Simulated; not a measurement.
# LiAgN (element-swapped structure): how the settings move a single-point run

How sensitive is a single-point run of LiAgN (element-swapped structure) to its settings? A reference run comes first, then four runs with altered input.

Method: reference: DFT r2SCAN, plane waves, PAW, scalar-relativistic, no spin polarisation.

## (1) Starting point

The structure is hexagonal, space group P-6m2 (No. 187). Conventional cell: a = 4.134 Å, b = 4.134 Å, c = 3.894 Å, α = 90.00°, β = 90.00°, γ = 120.00°. Ag (site symmetry -6m2) has 2 N at 1.95 Å as nearest neighbours. N (site symmetry -6m2) has 2 Ag at 1.95 Å and 3 Li at 2.39 Å as nearest neighbours. Li (site symmetry -6m2) is surrounded by 3 N at 2.39 Å.

Structure file:

```
CELL_PARAMETERS angstrom
2.06687 3.57992 0.00000
-2.06687 3.57992 0.00000
0.00000 0.00000 3.89394
ATOMIC_POSITIONS crystal
Ag 0.66670 0.66660 0.00000
N 0.66670 0.66660 0.50000
Li 0.00000 0.00000 0.50000
```

## (2) The reference run

Contents of input.yaml:

```yaml
crystal:
  lattice:
    - [2.06687, 3.57992, 0.0]
    - [-2.06687, 3.57992, 0.0]
    - [0.0, 0.0, 3.893944]
  atoms:
    - { symbol: Ag, position: [0.6667, 0.6666, 0.0] }
    - { symbol: "N", position: [0.6667, 0.6666, 0.5] }
    - { symbol: Li, position: [0.0, 0.0, 0.5] }
  symmetry: { tolerance: 0.0003 }
kpoints:
  mp_grid: { grid: [5, 5, 5], shift: [0, 0, 0] }
magnetization:
  spin_polarized: false
scf:
  occupations: { method: fermi_dirac }
hamiltonian:
  pseudopotentials: { kind: paw }
  xc: r2scan
basis:
  ecutwfc: 500
output:
  forces: true
  stress: true
  eigenvalues: true
```

Run with:

```console
$ dft run input.yaml --threads 1 --pin off --max-ram 2560MiB --backend cpu --events-out ev --progress --plain --runs-dir out
```

Standard output (excerpt; [...] marks lines left out):

```text
Warning: the atoms were moved onto the symmetric positions of the space group found under crystal.symmetry.tolerance 3.0e-4 (fractional; no operation is sought that the atoms, as they stand in a round, miss by more than twice it, and no atom is moved by as much as it), and the run uses [...]
Warning: RAYON_NUM_THREADS=1 ignored (pool sized by the plan → 1); use --threads N
[...]
Pseudopotentials: kind: paw
Pseudopotential: Ag, paw, valence charge 19, recommended cutoff 500 eV (meta_gga), Ag.paw
Pseudopotential: N, paw, valence charge 5, recommended cutoff 500 eV (meta_gga), N.paw
Pseudopotential: Li, paw, valence charge 3, recommended cutoff 500 eV (meta_gga), Li.paw
Functional definition: r2SCAN
[...]
Crystal: 3 atoms, lattice volume = 57.624 Å³
Basis set: ecut = 500 eV, 1485 PW (Γ), exchange–correlation on 128×128×120 points (64 copies of the dense FFT grid, shifted against one another)
Bands: 18, of which v1, the nominal top of the filled ones, is band 14 counted from 1 (13 counted from 0)
Symmetry: 12 space group operations
Space group: P-6m2 (ITA 187), of the structure as read, at distance tolerance 1.2e-3 Å
k-points: 15 of 125 (time reversal used)
[...]
SCF iter   1: F=—  HF=-8192.158775 eV  |F-HF|=—  |Δ(HF+E_count)|=         —  Δρ=6.50e-3  dr2=1.82e-2  dr2_τ=4.56e-2  ethr=1.77e-3  ⟨swp⟩=5.3  Hψ=1166  notcnv=0
[...]
SCF iter   8: F=-8192.189374 eV  HF=-8192.189374 eV  |F-HF|=4.69e-10  |Δ(HF+E_count)|=   2.70e-8  Δρ=1.89e-6  dr2=1.96e-9  dr2_τ=8.75e-11  ethr=3.70e-10  ⟨swp⟩=4.4  Hψ=926  notcnv=0
[...]
SCF converged after 8 iterations
Free energy (F): -8192.189374 eV
[...]
E sigma→0 (E₀):  -8192.158475 eV
Entropy (-TS):   -0.061798 eV (-20.599 meV/atom)
Fermi energy:    4.693602 eV
[...]
--- Forces (eV/Å), atoms counted from 1 ---
  atom   1  Ag    -0.00000000    -0.00000000    -0.00000000
  atom   2  N     -0.00000000    -0.00000000    -0.00000000
  atom   3  Li     0.00000000    -0.00000000    -0.00000000
[...]
--- Stress (GPa, compression-positive) ---
       -6.350728       0.000000      -0.000000
        0.000000      -6.350728      -0.000000
       -0.000000      -0.000000      -2.549251
  P = ⅓ Tr σ = -5.0836 GPa (-50.836 kbar)
--- Band table (eV; the first three rows and the last of 15) ---
  k-point 0: bands = ["-90.0010", "-52.7727", "-52.4716", "-52.4716", "-42.4398", "-10.1155", "0.3072", "0.3072", "0.3743", "0.3743", "0.4094", "2.4404", "3.2230", "3.2230", "6.2678", "13.2122", "13.6297", "13.6297"]
[...]
```

Run time: 9.1 s. Hardware: 1 thread of Arm Neoverse N1, shared host; peak memory 0.44 GiB.

## (3) Variant: mp_grid.grid [6, 6, 6], n_extra_bands 2, ecutwfc 44.1 Ry

input.yaml: that of step 2 with these lines changed.

```diff
@@ -11,3 +11,3 @@
 kpoints:
-  mp_grid: { grid: [5, 5, 5], shift: [0, 0, 0] }
+  mp_grid: { grid: [6, 6, 6], shift: [0, 0, 0] }
 magnetization:
@@ -16,2 +16,3 @@
   occupations: { method: fermi_dirac }
+  n_extra_bands: 2
 hamiltonian:
@@ -20,3 +21,3 @@
 basis:
-  ecutwfc: 500
+  ecutwfc: "44.1 Ry"
 output:
```

Run with:

```console
$ dft run input.yaml --threads 1 --pin off --max-ram 2560MiB --backend cpu --events-out ev --progress --plain --runs-dir out
```

Standard output (excerpt; [...] marks lines left out):

```text
Warning: the atoms were moved onto the symmetric positions of the space group found under crystal.symmetry.tolerance 3.0e-4 (fractional; no operation is sought that the atoms, as they stand in a round, miss by more than twice it, and no atom is moved by as much as it), and the run uses [...]
Warning: RAYON_NUM_THREADS=1 ignored (pool sized by the plan → 1); use --threads N
scf.n_extra_bands = 2 over 14 filled bands (N_el = 27.0): the run solves 16 bands
[...]
[... 5 set-up lines as earlier in the session ...]
[...]
Crystal: 3 atoms, lattice volume = 57.624 Å³
Basis set: ecut = 600.0110667240353 eV, 1929 PW (Γ), exchange–correlation on 144×144×128 points (64 copies of the dense FFT grid, shifted against one another)
[...]
SCF iter   1: F=—  HF=-8192.157301 eV  |F-HF|=—  |Δ(HF+E_count)|=         —  Δρ=6.46e-3  dr2=1.70e-2  dr2_τ=4.57e-2  ethr=1.77e-3  ⟨swp⟩=4.7  Hψ=1938  notcnv=0
[...]
SCF iter   8: F=-8192.188320 eV  HF=-8192.188320 eV  |F-HF|=1.76e-9  |Δ(HF+E_count)|=   2.39e-8  Δρ=2.80e-6  dr2=4.34e-9  dr2_τ=1.77e-10  ethr=3.70e-10  ⟨swp⟩=4.9  Hψ=1686  notcnv=0
[...]
SCF converged after 8 iterations
Free energy (F): -8192.188320 eV
[...]
E sigma→0 (E₀):  -8192.156892 eV
Entropy (-TS):   -0.062858 eV (-20.953 meV/atom)
Fermi energy:    4.617141 eV
[...]
--- Forces (eV/Å), atoms counted from 1 ---
  atom   1  Ag     0.00000000     0.00000000    -0.00000000
  atom   2  N      0.00000000    -0.00000000    -0.00000000
  atom   3  Li     0.00000000    -0.00000000    -0.00000000
[...]
--- Stress (GPa, compression-positive) ---
       -6.188461       0.000000      -0.000000
        0.000000      -6.188461      -0.000000
       -0.000000      -0.000000      -2.949542
  P = ⅓ Tr σ = -5.1088 GPa (-51.088 kbar)
--- Band table (eV; the first three rows and the last of 28) ---
  k-point 0: bands = ["-90.0100", "-52.7806", "-52.4771", "-52.4771", "-42.4424", "-10.1135", "0.3035", "0.3035", "0.3727", "0.3727", "0.4072", "2.4425", "3.2251", "3.2251", "6.2668", "13.2139"]
[...]
```

Wall time 16 s (1 thread of Arm Neoverse N1, shared host); peak memory 0.54 GiB.

Changing the k-point mesh, band count and cutoff hardly moves the energy: +0.4 meV/atom. Cost: 16 s against 9.1 s.

## (4) Variant: lower_state_search full, hubbard.sites [{species: Ag, l: d, u_eff: 3.0}], hubbard.double_counting fll

input.yaml: that of step 2 with these lines changed.

```diff
@@ -16,2 +16,3 @@
   occupations: { method: fermi_dirac }
+  lower_state_search: full
 hamiltonian:
@@ -19,2 +20,3 @@
   xc: r2scan
+  hubbard: { sites: [{ species: Ag, l: d, u_eff: 3.0 }], double_counting: fll }
 basis:
```

Run with:

```console
$ dft run input.yaml --threads 1 --pin off --max-ram 2560MiB --backend cpu --events-out ev --progress --plain --runs-dir out
```

Standard output (excerpt; [...] marks lines left out):

```text
Warning: the atoms were moved onto the symmetric positions of the space group found under crystal.symmetry.tolerance 3.0e-4 (fractional; no operation is sought that the atoms, as they stand in a round, miss by more than twice it, and no atom is moved by as much as it), and the run uses [...]
Warning: RAYON_NUM_THREADS=1 ignored (pool sized by the plan → 1); use --threads N
Ag: projections on atomic orbitals take those of the free atom [Ar 3d10] 4s2 4p6 4d10 5s1, of charge +0.00 (hamiltonian.pseudopotentials.projection_atoms); the dataset's partial waves leave at most 1.2e-5 of an orbital's norm unspanned inside its sphere
N: projections on atomic orbitals take those of the free atom [He] 2s2 2p3, of charge +0.00 (hamiltonian.pseudopotentials.projection_atoms); the dataset's partial waves leave at most 9.3e-9 of an orbital's norm unspanned inside its sphere
[...]
an SCF from the run's close, with 11 of the crystal's symmetry operations given up (63 k-points in place of 15), reached no lower state that the run goes on to. This is no proof of a minimum
SCF converged after 10 iterations
Free energy (F): -8191.579896 eV
[...]
E sigma→0 (E₀):  -8191.549491 eV
Entropy (-TS):   -0.060809 eV (-20.270 meV/atom)
Fermi energy:    4.475193 eV
[...]
--- Forces (eV/Å), atoms counted from 1 ---
  atom   1  Ag     0.00000000    -0.00000000    -0.00000000
  atom   2  N     -0.00000000    -0.00000000    -0.00000000
  atom   3  Li     0.00000000    -0.00000000    -0.00000000
[...]
--- Stress (GPa, compression-positive) ---
       -6.479870       0.000000      -0.000000
        0.000000      -6.479870       0.000000
       -0.000000       0.000000       2.695806
  P = ⅓ Tr σ = -3.4213 GPa (-34.213 kbar)
--- Band table (eV; the first three rows and the last of 15) ---
  k-point 0: bands = ["-89.5503", "-52.3002", "-52.0646", "-52.0646", "-42.5360", "-10.3035", "-0.8094", "-0.8094", "-0.7051", "-0.7051", "-0.1110", "2.4539", "3.1633", "3.1633", "6.1890", "13.1890", "13.6189", "13.6189"]
[...]
Occupation matrices written to <dir>
```

Run time: 2.1 min. Hardware: 1 thread of Arm Neoverse N1, shared host; peak memory 0.54 GiB.

Changing the search for lower states and Hubbard U moves the energy by +203.2 meV/atom, and the pressure goes from -5.1 to -3.4 GPa. The U term adds an energy of its own, so the shift says nothing about which run is better. Cost: 10 SCF cycles against 8, 2.1 min against 9.1 s.

## (5) Variant: mp_grid.grid [2, 2, 2]

input.yaml: that of step 2 with these lines changed.

```diff
@@ -11,3 +11,3 @@
 kpoints:
-  mp_grid: { grid: [5, 5, 5], shift: [0, 0, 0] }
+  mp_grid: { grid: [2, 2, 2], shift: [0, 0, 0] }
 magnetization:
```

Run with:

```console
$ dft run input.yaml --threads 1 --pin off --max-ram 2560MiB --backend cpu --events-out ev --progress --plain --runs-dir out
```

Standard output (excerpt; [...] marks lines left out):

```text
Warning: the atoms were moved onto the symmetric positions of the space group found under crystal.symmetry.tolerance 3.0e-4 (fractional; no operation is sought that the atoms, as they stand in a round, miss by more than twice it, and no atom is moved by as much as it), and the run uses [...]
Warning: RAYON_NUM_THREADS=1 ignored (pool sized by the plan → 1); use --threads N
[...]
[... 5 set-up lines as earlier in the session ...]
[...]
Crystal: 3 atoms, lattice volume = 57.624 Å³
Basis set: ecut = 500 eV, 1485 PW (Γ), exchange–correlation on 128×128×120 points (64 copies of the dense FFT grid, shifted against one another)
Bands: 18, of which v1, the nominal top of the filled ones, is band 14 counted from 1 (13 counted from 0)
[... 1 set-up line as earlier in the session ...]
[...]
k-points: 4 of 8
[...]
SCF iter   1: F=—  HF=-8191.830866 eV  |F-HF|=—  |Δ(HF+E_count)|=         —  Δρ=1.14e-2  dr2=1.10e-1  dr2_τ=7.61e-2  ethr=1.77e-3  ⟨swp⟩=5.0  Hψ=310  notcnv=0
[...]
SCF iter   8: F=-8191.838976 eV  HF=-8191.838976 eV  |F-HF|=2.40e-8  |Δ(HF+E_count)|=   2.41e-8  Δρ=6.35e-6  dr2=2.91e-8  dr2_τ=3.79e-10  ethr=3.70e-10  ⟨swp⟩=4.0  Hψ=221  notcnv=0
[...]
SCF converged after 8 iterations
Free energy (F): -8191.838976 eV
[...]
E sigma→0 (E₀):  -8191.802158 eV
Entropy (-TS):   -0.073637 eV (-24.546 meV/atom)
Fermi energy:    5.303891 eV
[...]
--- Forces (eV/Å), atoms counted from 1 ---
  atom   1  Ag     0.00000000    -0.00000000    -0.00000000
  atom   2  N      0.00000000    -0.00000000    -0.00000000
  atom   3  Li     0.00000000    -0.00000000    -0.00000000
[...]
--- Stress (GPa, compression-positive) ---
       -5.292495       0.000000      -0.000000
        0.000000      -5.292495      -0.000000
       -0.000000      -0.000000       1.065008
  P = ⅓ Tr σ = -3.1733 GPa (-31.733 kbar)
--- Band table (eV) ---
  k-point 0: bands = ["-89.7924", "-52.5186", "-52.3020", "-52.3020", "-42.4208", "-9.7949", "0.4781", "0.4781", "0.4922", "0.4922", "0.5327", "2.7513", "3.4970", "3.4970", "6.4182", "13.2512", "13.6594", "13.6594"]
[...]
```

Run time: 4.3 s. Hardware: 1 thread of Arm Neoverse N1, shared host; peak memory 0.42 GiB.

Changing the k-point mesh moves the energy by +116.8 meV/atom, and the pressure goes from -5.1 to -3.2 GPa. Sampling errors of the energy have no fixed sign. Cost: 4.3 s against 9.1 s. The variant is not converged in its settings.

## (6) Changed: lower_state_search full, ecutwfc 800 eV

input.yaml: that of step 2 with these lines changed.

```diff
@@ -16,2 +16,3 @@
   occupations: { method: fermi_dirac }
+  lower_state_search: full
 hamiltonian:
@@ -20,3 +21,3 @@
 basis:
-  ecutwfc: 500
+  ecutwfc: "800 eV"
 output:
@@ -25 +26,5 @@
   eigenvalues: true
+  write_density: true
+  write_potential: true
+  elf: true
+  volumetric_format: npy
```

Run with:

```console
$ dft run input.yaml --threads 1 --pin off --max-ram 2560MiB --backend cpu --events-out ev --progress --plain --runs-dir out
```

Standard output (excerpt; [...] marks lines left out):

```text
Warning: the atoms were moved onto the symmetric positions of the space group found under crystal.symmetry.tolerance 3.0e-4 (fractional; no operation is sought that the atoms, as they stand in a round, miss by more than twice it, and no atom is moved by as much as it), and the run uses [...]
Warning: RAYON_NUM_THREADS=1 ignored (pool sized by the plan → 1); use --threads N
the run goes by scf.lower_state_search full: where its kind and settings allow, a search for a lower-energy state can add stability tests and further SCF calculations, which can take many times as long as the SCF (see the manual's entry of the key); standard usually adds fewer, off none
[...]
[... 5 set-up lines as earlier in the session ...]
[...]
Crystal: 3 atoms, lattice volume = 57.624 Å³
[...]
an SCF from the run's close, with 11 of the crystal's symmetry operations given up (63 k-points in place of 15), reached no lower state that the run goes on to. This is no proof of a minimum
SCF converged after 8 iterations
Free energy (F): -8192.194086 eV
[...]
E sigma→0 (E₀):  -8192.163185 eV
Entropy (-TS):   -0.061803 eV (-20.601 meV/atom)
Fermi energy:    4.693684 eV
[...]
--- Forces (eV/Å), atoms counted from 1 ---
  atom   1  Ag     0.00000000    -0.00000000    -0.00000000
  atom   2  N      0.00000000    -0.00000000    -0.00000000
  atom   3  Li     0.00000000    -0.00000000    -0.00000000
[...]
--- Stress (GPa, compression-positive) ---
       -6.352891       0.000000      -0.000000
        0.000000      -6.352891      -0.000000
       -0.000000      -0.000000      -2.561678
  P = ⅓ Tr σ = -5.0892 GPa (-50.892 kbar)
--- Band table (eV; the first three rows and the last of 15) ---
  k-point 0: bands = ["-90.0033", "-52.7727", "-52.4718", "-52.4718", "-42.4395", "-10.1155", "0.3078", "0.3078", "0.3748", "0.3748", "0.4098", "2.4403", "3.2229", "3.2229", "6.2676", "13.2120", "13.6297", "13.6297"]
[...]
```

It took 3.7 min on 1 thread of Arm Neoverse N1, shared host; peak memory 0.65 GiB.

Changing the search for lower states and cutoff moves the energy by -1.6 meV/atom.

## (7) Side by side

```
                                                                                                     run     ending                                          energy change  pressure (GPa)  gap (eV)  force (eV/Å)  cycles     time
                                                                                               reference  converged                                                      0            -5.1      0.00          0.00       8    9.1 s
                                             1: mp_grid.grid [6, 6, 6], n_extra_bands 2, ecutwfc 44.1 Ry  converged                                          +0.4 meV/atom            -5.1      0.00          0.00       8     16 s
2: lower_state_search full, hubbard.sites [{species: Ag, l: d, u_eff: 3.0}], hubbard.double_counting fll  converged  +203.2 meV/atom (U changed: no physical gain or loss)            -3.4      0.00          0.00      10  2.1 min
                                                                               3: mp_grid.grid [2, 2, 2]  converged                                        +116.8 meV/atom            -3.2      0.00          0.00       8    4.3 s
                                                              4: lower_state_search full, ecutwfc 800 eV  converged                                          -1.6 meV/atom            -5.1      0.00          0.00       8  3.7 min
```

Times don't compare one to one where runs were asked for different outputs or read a saved state (see the inputs); cycles may leave out searches for a lower state.

Residual by cycle in the longest SCF loop of each run; runs are numbered as in the table. The quantity is the density residual dr2, in eV.

```
cycle  reference   run 1    run 2    run 3   run 4
    1     0.0182   0.017     0.58     0.11  0.0184
    2    0.00112  9.3e-4    0.161   0.0355  0.0011
    3     5.1e-4  4.0e-4   0.0289  0.00187  4.6e-4
    4     7.6e-5  6.1e-5  0.00973   2.4e-4  5.9e-5
    5     1.3e-5  1.1e-5  0.00198   2.9e-5  1.3e-5
    6     9.9e-7  1.0e-6   3.6e-4   7.7e-7  1.3e-6
    7     1.0e-7  1.2e-7   8.7e-6   1.7e-7  1.1e-7
    8     2.0e-9  4.3e-9   6.2e-7   2.9e-8  2.1e-9
    9          -       -   1.2e-7        -       -
   10          -       -   1.9e-8        -       -
```

What this shows: Of the converged runs whose energies compare with the reference's, «mp_grid.grid [2, 2, 2]» moves the energy most (+116.8 meV/atom). A changed U is a change of model: its shifts are not errors of convergence.

Caveats on the reference run: it is run without spin, though an odd electron count or open d shells could carry moments; its mesh is coarse for a cell with so small a gap or none; the structure is made up and not relaxed.
